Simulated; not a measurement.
# Co3Os: a trial structure relaxed

Aim: relax Co3Os from this start, Li3N type (P6/mmm, No. 191), and see where it ends.

Program: an electronic-structure code. Level of theory: DFT PBE, scalar-relativistic, plane waves, PAW. These are calculated values, not measurements.

### 1 The structure to begin with

Symmetry: P6/mmm, No. 191, hexagonal system. Conventional cell: a = 3.710 Å, b = 3.710 Å, c = 3.916 Å, α = 90.00°, β = 90.00°, γ = 120.00°. Co (site symmetry 6/mmm) has 2 Os at 1.96 Å as nearest neighbours. Co (site symmetry -6m2) has 3 Os at 2.14 Å and 3 Co at 2.14 Å as nearest neighbours. Around Os (site symmetry 6/mmm) lie 8 Co at 1.96 to 2.14 Å.

Coordinates:

```
CELL_PARAMETERS angstrom
3.71026 0.00000 0.00000
-1.85513 3.21318 0.00000
0.00000 0.00000 3.91579
ATOMIC_POSITIONS crystal
Co 0.00000 0.00000 0.50000
Co 0.33333 0.66667 0.00000
Co 0.66667 0.33333 0.00000
Os 0.00000 0.00000 0.00000
```

### 2 A first look at the start

Input file input.yaml:

```yaml
crystal:
  lattice:
    - [3.7102585921, 0.0, 0.0]
    - [-1.855129296, 3.2131781954, 0.0]
    - [0.0, 0.0, 3.9157929264]
  atoms:
    - { symbol: Co, position: [0.0, 0.0, 0.5], spin: 3.0 }
    - { symbol: Co, position: [0.3333333333, 0.6666666667, 0.0], spin: 3.0 }
    - { symbol: Co, position: [0.6666666667, 0.3333333333, 0.0], spin: 3.0 }
    - { symbol: Os, position: [0.0, 0.0, 0.0] }
basis:
  ecutwfc: 420
kpoints:
  mp_grid: { grid: [6, 6, 6] }
hamiltonian:
  xc: pbe
scf:
  occupations: { method: gaussian, width: 0.1 }
  lower_state_search: "off"
output:
  forces: true
  stress: true
  eigenvalues: true
  populations: true
magnetization:
  spin_polarized: true
```

Run with:

```sh
> dft run input.yaml --threads 1 --pin off --max-ram 2560MiB --backend cpu --events-out ev --progress --plain --runs-dir out
```

Output, shortened:

```text
Warning: RAYON_NUM_THREADS=1 ignored (pool sized by the plan → 1); use --threads N
[...]
Pseudopotentials: kind: paw
Pseudopotential: Co, paw, valence charge 17, recommended cutoff 420 eV (normal), Co.paw
Pseudopotential: Os, paw, valence charge 16, recommended cutoff 420 eV (normal), Os.paw
Functional definition: PBE
[...]
Crystal: 4 atoms, lattice volume = 46.683 Å³
Basis set: ecut = 420 eV, 913 PW (Γ), exchange–correlation on 50×50×54 points (8 copies of the dense FFT grid, shifted against one another)
Bands: 46, of which v1, the nominal top of the filled ones, is band 34 counted from 1 (33 counted from 0)
Symmetry: 24 space group operations
Space group: P6/mmm (ITA 191), of the structure as read, at distance tolerance 3.6e-5 Å
Magnetic group: BNS 191.233 (UNI 1463), of the structure as read, at distance tolerance 3.6e-5 Å
k-points: 28 of 216
[...]
WARN: the starting moments were not kept: the SCF closed with an absolute magnetisation of 4.9e-5 μB, where they sum to 9 μB in size (3 sites). That is at most 0.1 of that sum. Measured as dr2_m measures the in/out step, that magnetisation stands 1.8e-9 eV from none, at or under the [...]
Free energy (F): -26751.553237 eV
[...]
E sigma→0 (E₀):  -26751.540272 eV
Entropy (-TS):   -0.025930 eV (-6.482 meV/atom)
Fermi energy:    20.719009 eV
[...]
--- Forces (eV/Å), atoms counted from 1 ---
  atom   1  Co    -0.00000000     0.00000000     0.00000000
  atom   2  Co     0.00000000    -0.00000000    -0.00000000
  atom   3  Co    -0.00000000     0.00000000     0.00000000
  atom   4  Os     0.00000000     0.00000000     0.00000000
[...]
--- Stress (GPa, compression-positive) ---
      129.114064       0.000000      -0.000000
        0.000000     129.114064      -0.000000
       -0.000000      -0.000000     118.330466
  P = ⅓ Tr σ = 125.5195 GPa (1255.195 kbar)
--- Band table (eV; the first three rows and the last of 56) ---
[...]
--- Löwdin populations: 4 sites ---
  site symbol       q [e]    m [muB]
     0     Co     16.7965     0.0000
     1     Co     16.8818     0.0000
     2     Co     16.8818     0.0000
     3     Os     15.9365     0.0000
  spilling = 0.007515 (of n_electrons = 67.000000)
```

Run time: 8.9 s. Hardware: 1 thread of Intel Xeon 6975P-C (Granite Rapids), shared host; peak memory 0.43 GiB.

Per atom:

| atom | Löwdin electrons |
| --- | --- |
| Co1 | 16.80 |
| Co2 | 16.88 |
| Co3 | 16.88 |
| Os4 | 15.94 |

The Löwdin counts miss 0.50 of the 67 electrons, which the atomic orbitals do not span, so they are no charges.

The probe gives pressure 125.5 GPa, largest force 0.00 eV/Å, gap on this mesh none (metal). Stress or forces are large, so a loose relaxation on a coarse mesh comes first.

(Continued in part 2 of 3.)
